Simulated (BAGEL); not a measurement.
# One shape, several levels: TiO2 (titanium dioxide)

Aim: a comparison of 4 runs (B3LYP/6-31G*, B3LYP/aug-cc-pVDZ, PBE0/aug-cc-pVDZ, RI-MP2/aug-cc-pVDZ) of TiO2 (titanium dioxide). 

Program for the calculation: BAGEL 1.2.2.

1 further run of the same task is left out (it didn't finish).

### 1 The system as given

TiO2 has 3 atoms, charge 0, and is taken as a singlet. As SMILES, `[O]=[Ti]=[O]`. The coordinates come from a PBE0-D4/def2-TZVP relaxation.

Bond lengths: O1–Ti2 1.628 Å, Ti2–O3 1.628 Å. Angles: O1–Ti2–O3 111.8°.

### 2 A single-point energy at B3LYP/6-31G(d) (density fitting with qzvpp-jkfit, spherical functions) (run 1)

dft.json reads:

```json
{ "bagel" : [

{
  "title" : "molecule",
  "basis" : "6-31gs.json",
  "df_basis" : "qzvpp-jkfit",
  "angstrom" : true,
  "geometry" : [
    { "atom" : "O", "xyz" : [       0.921000,       0.928800,       0.444600 ] },
    { "atom" : "Ti", "xyz" : [       0.135000,      -0.492000,       0.331600 ] },
    { "atom" : "O", "xyz" : [      -1.056100,      -0.436800,      -0.776200 ] }
  ]
},

{
  "title" : "ks",
  "xc_func" : "b3lyp"
},

{
  "title" : "print",
  "file" : "orbitals.molden",
  "orbitals" : true
}

]}
```

The basis set 6-31G* is read from a file made from the Basis Set Exchange's data (not shown).

On the command line:

```console
BAGEL_NUM_THREADS=1 BAGEL dft.json > dft.out
```

Standard output:

```text
* using 1 threads per process

  ===============================================================
  ===============================================================

  *** Geometry ***

  { "atom" : "O", "xyz" : [      1.740438,      1.755178,      0.840172 ] },
  { "atom" : "Ti", "xyz" : [      0.255113,     -0.929745,      0.626633 ] },
  { "atom" : "O", "xyz" : [     -1.995740,     -0.825432,     -1.466805 ] },

  Number of auxiliary basis functions:      418

  Since a DF basis is specified, we compute 2- and 3-index integrals:
    o Being stored without compression. Storage requirement is 0.013 GB

  Number of basis functions:       62
  Number of electrons      :       38

    * METHOD: MOLECULE                             0.17

  *** Kohn-Sham DFT ***

    * Removing 4130 points whose weight is below 1.00e-10
    * Grid points: 40588

  === Nuclear Repulsion ===
   127.0099190101

       - DIIS with orbital gradients will be used.

  === KS iteration (b3lyp / 6-31gs.json) ===
      0       -956.50357623          0.21480223           0.12
      1       -946.64764492          0.19925904           0.09
      2       -941.39520122          0.21583852           0.08
      3       -998.18825283          0.07506715           0.08
      4       -995.08021390          0.15582256           0.08
      5       -990.38377419          0.22387283           0.08
      6       -997.41778178          0.12695964           0.08
      7       -999.34871634          0.04324510           0.08
      8       -998.47149486          0.09403623           0.08
      9       -999.48207032          0.04741857           0.08
     10       -999.70867678          0.03100180           0.08
     11       -999.88827505          0.00455942           0.08
     12       -999.89257653          0.00084631           0.08
     13       -999.89273224          0.00012911           0.08
     14       -999.89273420          0.00009394           0.08
     15       -999.89273616          0.00000960           0.08
     16       -999.89273619          0.00000150           0.08
     17       -999.89273620          0.00000063           0.08
     18       -999.89273620          0.00000038           0.08
     19       -999.89273620          0.00000010           0.09
     20       -999.89273620          0.00000014           0.08
     21       -999.89273620          0.00000003           0.08
     22       -999.89273620          0.00000002           0.08
     23       -999.89273620          0.00000000           0.09
    * SCF iteration converged.

    * Permanent dipole moment:
           (   -0.573847,     2.091217,    -1.409359) a.u.

    * METHOD: KS                                   2.16

    * METHOD: PRINT                                0.01

  ===============================================================
```

It took 2.5 s on 1 thread of Arm Neoverse V1, shared host; peak memory 0.16 GiB.

### 3 A single-point energy at B3LYP/aug-cc-pVDZ (density fitting with qzvpp-jkfit) (run 2)

input.json reads:

```json
{ "bagel": [

{
  "title": "molecule",
  "basis": "aug-cc-pvdz.json",
  "df_basis": "qzvpp-jkfit",
  "angstrom": true,
  "geometry": [
    { "atom": "O", "xyz": [    0.921000,    0.928800,    0.444600 ] },
    { "atom": "Ti", "xyz": [    0.135000,   -0.492000,    0.331600 ] },
    { "atom": "O", "xyz": [   -1.056100,   -0.436800,   -0.776200 ] }
  ]
},
{
  "title": "ks",
  "xc_func": "b3lyp"
},
{
  "title": "print",
  "file": "orbitals.molden",
  "orbitals": true
}

]}
```

The basis set aug-cc-pVDZ is read from a file made from the Basis Set Exchange's data (not shown).

On the command line:

```console
BAGEL_NUM_THREADS=1 BAGEL input.json > input.out
```

Standard output:

```text
* using 1 threads per process

  ===============================================================
  ===============================================================

  *** Geometry ***

  { "atom" : "O", "xyz" : [      1.740438,      1.755178,      0.840172 ] },
  { "atom" : "Ti", "xyz" : [      0.255113,     -0.929745,      0.626633 ] },
  { "atom" : "O", "xyz" : [     -1.995740,     -0.825432,     -1.466805 ] },

  Number of auxiliary basis functions:      418

  Since a DF basis is specified, we compute 2- and 3-index integrals:
    o Being stored without compression. Storage requirement is 0.037 GB

  Number of basis functions:      105
  Number of electrons      :       38

    * METHOD: MOLECULE                             0.27

  *** Kohn-Sham DFT ***

    * Removing 4130 points whose weight is below 1.00e-10
    * Grid points: 40588

  === Nuclear Repulsion ===
   127.0099190101

       - DIIS with orbital gradients will be used.

  === KS iteration (b3lyp / aug-cc-pvdz.json) ===
      0       -955.64832666          0.10640755           0.19
      1       -946.97151169          0.15370426           0.19
      2       -943.55225141          0.11337530           0.19
      3       -985.52759843          0.15032407           0.19
      4       -994.42972418          0.07622113           0.20
      5       -998.24464063          0.04334002           0.20
      6       -998.18541082          0.04122551           0.19
      7       -999.42283710          0.02574165           0.20
      8       -998.98714969          0.04900870           0.19
      9      -1000.00681132          0.00263001           0.19
     10      -1000.00891337          0.00202085           0.19
     11      -1000.01025397          0.00149956           0.19
     12      -1000.01159400          0.00034197           0.19
     13      -1000.01164242          0.00018644           0.19
     14      -1000.01165988          0.00001375           0.19
     15      -1000.01166000          0.00000225           0.19
     16      -1000.01166001          0.00000107           0.19
     17      -1000.01166001          0.00000054           0.19
     18      -1000.01166001          0.00000066           0.19
     19      -1000.01166001          0.00000023           0.19
     20      -1000.01166001          0.00000007           0.19
     21      -1000.01166001          0.00000005           0.19
     22      -1000.01166001          0.00000001           0.18
    * SCF iteration converged.

    * Permanent dipole moment:
           (   -0.580162,     2.114303,    -1.424899) a.u.

    * METHOD: KS                                   4.60

    * METHOD: PRINT                                0.03

  ===============================================================
```

Run time: 5.1 s. Hardware: 1 thread of Arm Neoverse V1, shared host; peak memory 0.24 GiB.

Run 3 isn't shown in full; the table further down has it.

### 4 The energy at RI-MP2/aug-cc-pVDZ (density fitting with qzvpp-jkfit) (run 4)

input.json reads:

```json
{ "bagel" : [

{
  "title" : "molecule",
  "basis" : "aug-cc-pvdz.json",
  "df_basis" : "qzvpp-jkfit",
  "angstrom" : true,
  "geometry" : [
    { "atom" : "O", "xyz" : [    0.921000,    0.928800,    0.444600 ] },
    { "atom" : "Ti", "xyz" : [    0.135000,   -0.492000,    0.331600 ] },
    { "atom" : "O", "xyz" : [   -1.056100,   -0.436800,   -0.776200 ] }
  ]
},
{ "title" : "hf" },
{ "title" : "mp2", "ncore" : 7 }

]}
```

The basis set aug-cc-pVDZ is read from a file made from the Basis Set Exchange's data (not shown).

On the command line:

```console
BAGEL_NUM_THREADS=1 BAGEL input.json > input.out
```

Standard output:

```text
* using 1 threads per process

  ===============================================================
  ===============================================================

  *** Geometry ***

  { "atom" : "O", "xyz" : [      1.740438,      1.755178,      0.840172 ] },
  { "atom" : "Ti", "xyz" : [      0.255113,     -0.929745,      0.626633 ] },
  { "atom" : "O", "xyz" : [     -1.995740,     -0.825432,     -1.466805 ] },

  Number of auxiliary basis functions:      418

  Since a DF basis is specified, we compute 2- and 3-index integrals:
    o Being stored without compression. Storage requirement is 0.037 GB

  Number of basis functions:      105
  Number of electrons      :       38

    * METHOD: MOLECULE                             0.28

  *** RHF ***

  === Nuclear Repulsion ===
   127.0099190101

      * DIIS with orbital gradients will be used.

  === RHF iteration (aug-cc-pvdz.json) ===
      0       -997.32419972          0.02830356           0.06
      1       -989.86073950          0.13411652           0.05
      2       -997.96207850          0.01674139           0.05
      3       -998.13491124          0.00367226           0.06
      4       -998.14417524          0.00063029           0.05
      5       -998.14477291          0.00025436           0.05
[... 16 lines of this table left out ...]
     22       -998.14503056          0.00000001           0.05
     23       -998.14503056          0.00000001           0.06
    * SCF iteration converged.

    * Permanent dipole moment:
           (   -0.691729,     2.520939,    -1.698923) a.u.

    * METHOD: HF                                   1.55

  *** RHF ***

  === Nuclear Repulsion ===
   127.0099190101

      * DIIS with orbital gradients will be used.

  === RHF iteration (aug-cc-pvdz.json) ===
      0       -998.14503056          0.00000001           0.05
    * SCF iteration converged.

    * Permanent dipole moment:
           (   -0.691728,     2.520939,    -1.698923) a.u.

  === DF-MP2 calculation ===

    * freezing 7 orbitals
    * 3-index integral transformation done
    * assembly done

      MP2 correlation energy:   -0.8217220837      0.04

      MP2 total energy:       -998.9667526471

    * METHOD: MP2                                  0.17

  ===============================================================
```

It took 2.1 s on 1 thread of Arm Neoverse V1, shared host; peak memory 0.12 GiB.

### 5 All runs side by side

```tsv
run	level	frozen core orbitals	energy (Eh)	dipole moment (D)	HOMO energy (eV)	LUMO energy (eV)	wall time
1	B3LYP/6-31G* (density fitting with qzvpp-jkfit, spherical functions)	–	-999.892736	6.57	-6.50	-3.00	2.5 s
2	B3LYP/aug-cc-pVDZ (density fitting with qzvpp-jkfit)	–	-1000.011660	6.65	-7.12	-3.23	5.1 s
3	PBE0/aug-cc-pVDZ (density fitting with qzvpp-jkfit)	–	-999.631329	6.72	-7.33	-2.84	5.1 s
4	RI-MP2/aug-cc-pVDZ (density fitting with qzvpp-jkfit)	7	-998.966753	–	–	–	2.1 s
```

### 6 Summary of results

| quantity | value |
| --- | --- |
| run 4: total energy | -998.96675 Eh |
| run 4: correlation energy (7 core orbitals frozen) | -821.7 mEh |

In words: Over runs 1, 2, 3 the dipole moment (its size) runs from 6.57 D (B3LYP/6-31G*) to 6.72 D (PBE0/aug-cc-pVDZ). The two ends differ in method and basis. Over runs 1, 2, 3 the HOMO–LUMO gap runs from 3.49 eV (B3LYP/6-31G*) to 4.49 eV (PBE0/aug-cc-pVDZ). Totals of different functionals can't be ranked against each other. All runs together took 15 s, the longest 5.1 s.
